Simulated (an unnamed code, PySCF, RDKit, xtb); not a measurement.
# Isomers of [SbF6]−, a sample narrowed down

A sample of isomers of [SbF6]− (charge -1) is drawn. Aim: find which of them has the lowest free energy at 298.15 K, then its properties. The sample is small against all isomers, and the most stable one of this formula need not be in it.

The funnel: GFN2-xTB relaxations, single points with a density functional, relaxations at PBE0-D4/def2-SVPD, harmonic vibrations (at GFN2-xTB), and a last energy at a higher level. All values are calculated.

## (1) Candidates

Isomers were drawn by moving bonds and hydrogen atoms under normal valences; this is a sample, not all of them. O–O, O–halogen and N–halogen bonds and N–N–N chains are not drawn. That gives 1 candidate.

```csv
label,SMILES,spin
c142,[F][Sb-]([F])([F])([F])([F])[F],singlet
```

Candidates are built by distance geometry, with a force field where one applies, in up to four conformers (letters a to d).

## (2) Cheap relaxation of all starts

All 3 starts are relaxed the same way. One of them, c142b (drawn by moving bonds, embedded by distance geometry and UFF), in full:

start.xyz

```xyz
7
c142b
F     -0.891846     2.239544     1.153165
F     -1.483232     1.662416    -0.976378
F      1.074016     0.010332     1.605292
F     -0.027346     2.698399     0.379662
F      1.462818     1.546540    -0.439717
F     -0.406318     1.696512     1.873648
Sb    -0.147706     0.667143     0.262896
```

Command:

```sh
$ xtb start.xyz --gfn 2 --opt --chrg -1
```

Standard output (excerpt; [...] marks lines left out):

```text
* xtb version 6.7.1
[...]
          :  # basis functions                  34          :
[...]
          :  # electrons                        48          :
[...]
          :  Hamiltonian                  GFN2-xTB          :
[...]
          :  net charge                         -1          :
          :  unpaired electrons                  0          :
[...]
   *** convergence criteria satisfied after 17 iterations ***
[...]
   *** GEOMETRY OPTIMIZATION CONVERGED AFTER 48 ITERATIONS ***
[...]
   *** convergence criteria satisfied after 3 iterations ***
[...]
         ::                     SUMMARY                     ::
         :::::::::::::::::::::::::::::::::::::::::::::::::::::
         :: total energy             -31.053714851197 Eh    ::
         :: gradient norm              0.000177456343 Eh/a0 ::
         :: HOMO-LUMO gap              8.180855207055 eV    ::
         ::.................................................::
         :: SCC energy               -31.063908032373 Eh    ::
         :: -> isotropic ES            0.211037941143 Eh    ::
         :: -> anisotropic ES         -0.013537515396 Eh    ::
         :: -> anisotropic XC         -0.017834973167 Eh    ::
         :: -> dispersion             -0.004692223841 Eh    ::
         :: repulsion energy           0.010193181176 Eh    ::
         :: add. restraining           0.000000000000 Eh    ::
         :: total charge              -1.000000000000 e     ::
         :::::::::::::::::::::::::::::::::::::::::::::::::::::
[...]
        24        2.0000           -0.3420771              -9.3084 (HOMO)
        25                         -0.0414363              -1.1275 (LUMO)
[...]
     #   Z          covCN         q      C6AA      α(0)
     1   9 F        0.720    -0.256    11.839     4.063
     2   9 F        0.720    -0.256    11.838     4.063
     3   9 F        0.720    -0.256    11.839     4.063
     4   9 F        0.720    -0.256    11.839     4.063
     5   9 F        0.720    -0.256    11.838     4.063
     6   9 F        0.720    -0.256    11.839     4.063
     7  51 Sb       4.320     0.536   347.746    35.500
[...]
     #   Z sym  total        # sym  WBO       # sym  WBO       # sym  WBO
 ---------------------------------------------------------------------------
     1   9 F    1.172 --     7 Sb   0.845
     2   9 F    1.173 --     7 Sb   0.845
     3   9 F    1.172 --     7 Sb   0.845
     4   9 F    1.173 --     7 Sb   0.845
     5   9 F    1.173 --     7 Sb   0.845
     6   9 F    1.173 --     7 Sb   0.845
     7  51 Sb   5.072 --     5 F    0.845     2 F    0.845     3 F    0.845
                             4 F    0.845     6 F    0.845     1 F    0.845
 ---------------------------------------------------------------------------
[...]
molecular dipole:
                 x           y           z       tot (Debye)
 q only:        0.113      -2.841      -1.042
   full:        0.113      -2.841      -1.042       7.698
molecular quadrupole (traceless):
[...]
          | TOTAL ENERGY              -31.053714851197 Eh   |
          | GRADIENT NORM               0.000177456343 Eh/α |
          | HOMO-LUMO GAP               8.180855207055 eV   |
           -------------------------------------------------
[...]
```

## (3) What the search left

2 of the 3 relaxations converged; the search merged 1 into others by its test of bonds and energy. 1 distinct structure remains:

```csv
label,start,SMILES after,spin,energy (kcal/mol)
c142b,drawn,[F][Sb-]([F])([F])([F])([F])[F],singlet,0.0
```

## (4) Screening with a density functional

A choice of the minima (the low ones first, few conformers of a pattern, up to a cap) and the lowest that fell apart get a single point at r2SCAN-D4/def2-SVPD on the tight-binding geometry, and one at HF/STO-3G for comparison. Some singlets are also tried as triplets at the same geometry (label ending in t). The first, c142b:

input.yaml

```yaml
crystal:
  periodic: [false, false, false]
  atoms:
    - {symbol: F, position_ang: [-0.968274, 3.080559, -0.054982]}
    - {symbol: F, position_ang: [-1.431375, 0.413090, -0.231346]}
    - {symbol: F, position_ang: [0.848621, -0.075020, 1.156100]}
    - {symbol: F, position_ang: [1.310503, 2.593208, 1.334297]}
    - {symbol: F, position_ang: [0.928404, 1.440903, -1.091735]}
    - {symbol: F, position_ang: [-1.047447, 1.565335, 2.195066]}
    - {symbol: Sb, position_ang: [-0.060046, 1.502810, 0.551168]}
basis:
  gaussian:
    orbitals: def2-SVPD
total_charge: -1
hamiltonian:
  xc: r2scan
  dispersion: d4
scf:
  lower_state_search: off
output:
  orbitals: {seedname: orbitals}
```

Command:

```sh
$ dft run input.yaml --threads 2 --pin off --max-ram 6090MiB --events-out events.jsonl --progress --plain --runs-dir runs
```

Standard output (excerpt; [...] marks lines left out):

```text
Warning: RAYON_NUM_THREADS=2 ignored (pool sized by the plan → 2); use --threads N
Functional definition: r2SCAN
  name "r2SCAN"
[...]
1474 factors; their error is unknown
[...]
mean field -22829.64345104 eV, -838.9739223376 hartree, gradient 3.8e-6 eV, S^2 0.000000; 0 other end points of the search recorded, 0 dependent functions left out
reference -22829.64346583 eV, -838.9739228810 hartree; 39, 39 occupied and 131, 131 virtual orbitals, 1474 factors
Total energy: -22829.68707291 eV, -838.9755254116 hartree
Checks for a lower state left out: stability, starts, cluster_reference, orbital_swaps, neighbouring_geometries, increment
```

Wall time 2.1 s (2 threads of Oxide Virtual Turin-like (Zen 5), shared host); peak memory 0.23 GiB.

Relative energies in kcal/mol, each column from its lowest structure that stays in one piece:

```csv
label,SMILES,spin,GFN2-xTB,HF/STO-3G,r2SCAN-D4/def2-SVPD
c142b,[F][Sb-]([F])([F])([F])([F])[F],singlet,0.0,0.0,0.0
c142bt,[F][Sb-]([F])([F])([F])([F])[F],triplet,–,–,142.2
```

## (5) Refinement at PBE0-D4/def2-SVPD

2 candidates are relaxed at PBE0-D4/def2-SVPD (chosen among the lowest in one piece, with other spins of them). The first, c142b:

Edit input.yaml of step 4 so:

```diff
@@ -15,3 +15,3 @@
 hamiltonian:
-  xc: r2scan
+  xc: pbe0
   dispersion: d4
@@ -19,3 +19,3 @@
   lower_state_search: off
-output:
-  orbitals: {seedname: orbitals}
+relax:
+  f_tol: 0.006
```

Command:

```sh
$ dft run input.yaml --threads 2 --pin off --max-ram 6090MiB --events-out events.jsonl --progress --plain --runs-dir runs
```

Standard output (excerpt; [...] marks lines left out):

```text
Warning: RAYON_NUM_THREADS=2 ignored (pool sized by the plan → 2); use --threads N
[...]
Functional definition: PBE0
  name "PBE0"
[...]
1526 factors; their error is unknown
[...]
mean field -22818.30579968 eV, -838.5572713350 hartree, gradient 1.6e-6 eV, S^2 0.000000; 0 other end points of the search recorded, 0 dependent functions left out
[...]
reference -22818.30583833 eV, -838.5572727555 hartree; 39, 39 occupied and 131, 131 virtual orbitals, 1526 factors
relax step   1: F+E_penalty+E_count = -22818.46146841 eV  Δ(F+E_penalty+E_count) = +0.000e0 eV  max|allowed force component| = 2.208e-1 eV/Å  Δτ_max = 0.0000 Å  (14 SCF iters, accepted)
[...]
relax step   2: F+E_penalty+E_count = -22818.46856508 eV  Δ(F+E_penalty+E_count) = -7.097e-3 eV  max|allowed force component| = 2.273e-2 eV/Å  Δτ_max = 0.0089 Å  (19 SCF iters, accepted)
[...]
relax step   3: F+E_penalty+E_count = -22818.46864161 eV  Δ(F+E_penalty+E_count) = -7.654e-5 eV  max|allowed force component| = 4.323e-4 eV/Å  Δτ_max = 0.0011 Å  (20 SCF iters, accepted)
Total energy: -22818.46868036 eV, -838.5632570898 hartree
Atom 0 at    -0.972873     3.088435    -0.057561 Å, force    -0.000126     0.000131     0.000072 eV/Å
Atom 1 at    -1.437916     0.407550    -0.235520 Å, force    -0.000035    -0.000141    -0.000212 eV/Å
Atom 2 at     0.852991    -0.082567     1.159755 Å, force     0.000033    -0.000032     0.000365 eV/Å
Atom 3 at     1.317855     2.598499     1.338105 Å, force     0.000369     0.000022     0.000052 eV/Å
Atom 4 at     0.932964     1.440549    -1.100416 Å, force    -0.000048    -0.000010    -0.000432 eV/Å
Atom 5 at    -1.052683     1.565443     2.202982 Å, force    -0.000191    -0.000116     0.000026 eV/Å
Atom 6 at    -0.059951     1.502976     0.551223 Å, force    -0.000002     0.000147     0.000130 eV/Å
Dipole moment:    -0.000017    -0.000023    -0.000005 e Å
Checks for a lower state left out: stability, starts, cluster_reference, orbital_swaps, neighbouring_geometries, increment
```

It took 9.9 s on 2 threads of Oxide Virtual Turin-like (Zen 5), shared host; peak memory 0.52 GiB.

Energy change by step (eV): 0.0000, -0.0071, -0.0072.

After the run. Bond lengths: F1–Sb7 1.928 Å, F2–Sb7 1.928 Å, F3–Sb7 1.928 Å, F4–Sb7 1.928 Å, F5–Sb7 1.928 Å, F6–Sb7 1.928 Å. Some angles: F1–Sb7–F2 90.0°, F1–Sb7–F3 180.0°, F1–Sb7–F4 90.0°, F1–Sb7–F5 90.0°, F1–Sb7–F6 90.0°, F2–Sb7–F3 90.0°, F2–Sb7–F4 180.0°, F2–Sb7–F5 90.0°, F2–Sb7–F6 90.0°, F3–Sb7–F4 90.0°.

## (6) After refinement

```csv
label,spin,r2SCAN-D4/def2-SVPD (kcal/mol),"PBE0-D4/def2-SVPD, relaxed (kcal/mol)",time,note
c142b,singlet,0.0,0.0,9.9 s,
c142bt,triplet,142.2,97.7,8.9 min,fell apart ([F].[F][Sb]([F])([F])([F])[F] ‡)
```

‡ marks the bonded skeleton alone, with all bonds drawn single: no Lewis structure was assigned that passes a check against the bond lengths.

c142b: Bond lengths: F1–Sb7 1.928 Å, F2–Sb7 1.928 Å, F3–Sb7 1.928 Å, F4–Sb7 1.928 Å, F5–Sb7 1.928 Å, F6–Sb7 1.928 Å. Some angles: F1–Sb7–F2 90.0°, F1–Sb7–F3 180.0°, F1–Sb7–F4 90.0°, F1–Sb7–F5 90.0°, F1–Sb7–F6 90.0°, F2–Sb7–F3 90.0°, F2–Sb7–F4 180.0°, F2–Sb7–F5 90.0°, F2–Sb7–F6 90.0°, F3–Sb7–F4 90.0°.

c142bt: Bond lengths: F1–Sb7 2.093 Å, F2–Sb7 1.931 Å, F3–Sb7 1.990 Å, F5–Sb7 1.995 Å, F6–Sb7 1.995 Å. Angles: F1–Sb7–F2 86.6°, F1–Sb7–F3 178.4°, F1–Sb7–F5 88.9°, F1–Sb7–F6 88.9°, F2–Sb7–F3 91.8°, F2–Sb7–F5 90.3°, F2–Sb7–F6 90.2°, F3–Sb7–F5 91.1°, F3–Sb7–F6 91.1°, F5–Sb7–F6 177.7°.

## (7) Vibrations and thermal terms

The lowest few go on as finalists (c142bt drops out). In this search the thermal terms come from GFN2-xTB at its own nearest minimum. The first, c142b:

start.xyz

```xyz
7
c142b
F     -0.972873     3.088435    -0.057561
F     -1.437916     0.407550    -0.235520
F      0.852991    -0.082567     1.159755
F      1.317855     2.598499     1.338105
F      0.932964     1.440549    -1.100416
F     -1.052683     1.565443     2.202982
Sb    -0.059951     1.502976     0.551223
```

Command:

```sh
$ xtb start.xyz --gfn 2 --ohess tight --chrg -1
```

Standard output (excerpt; [...] marks lines left out):

```text
* xtb version 6.7.1
[...]
          :  # basis functions                  34          :
[...]
          :  # electrons                        48          :
[...]
          :  Hamiltonian                  GFN2-xTB          :
[...]
          :  net charge                         -1          :
          :  unpaired electrons                  0          :
[...]
   *** convergence criteria satisfied after 11 iterations ***
[...]
   *** GEOMETRY OPTIMIZATION CONVERGED AFTER 4 ITERATIONS ***
[...]
   *** convergence criteria satisfied after 3 iterations ***
[...]
         ::                     SUMMARY                     ::
         :::::::::::::::::::::::::::::::::::::::::::::::::::::
         :: total energy             -31.053715025075 Eh    ::
         :: gradient norm              0.000045670152 Eh/a0 ::
         :: HOMO-LUMO gap              8.189600319215 eV    ::
         ::.................................................::
         :: SCC energy               -31.063930974950 Eh    ::
         :: -> isotropic ES            0.211042807867 Eh    ::
         :: -> anisotropic ES         -0.013542544801 Eh    ::
         :: -> anisotropic XC         -0.017845915033 Eh    ::
         :: -> dispersion             -0.004692460335 Eh    ::
         :: repulsion energy           0.010215949875 Eh    ::
         :: add. restraining           0.000000000000 Eh    ::
         :: total charge              -1.000000000000 e     ::
         :::::::::::::::::::::::::::::::::::::::::::::::::::::
[...]
        24        2.0000           -0.3420827              -9.3085 (HOMO)
        25                         -0.0411206              -1.1189 (LUMO)
[...]
     #   Z          covCN         q      C6AA      α(0)
     1   9 F        0.720    -0.256    11.838     4.063
     2   9 F        0.720    -0.256    11.838     4.063
     3   9 F        0.720    -0.256    11.838     4.063
     4   9 F        0.720    -0.256    11.838     4.063
     5   9 F        0.720    -0.256    11.838     4.063
     6   9 F        0.720    -0.256    11.838     4.063
     7  51 Sb       4.320     0.536   347.750    35.500
[...]
          | TOTAL ENERGY              -31.053715025076 Eh   |
          | TOTAL ENTHALPY            -31.033724275137 Eh   |
          | TOTAL FREE ENERGY         -31.078459193094 Eh   |
          | GRADIENT NORM               0.000045525791 Eh/α |
[...]
```

## (8) Zero-point energy and free-energy terms

As xtb prints them, at 298.15 K, with its own treatment of low modes:

```csv
label,SMILES,spin,lowest mode (cm⁻¹),zero-point (kcal/mol),G − E (kcal/mol)
c142b,[F][Sb-]([F])([F])([F])([F])[F],singlet,103,5.4,-15.5
```

[end of part 1 of 2]
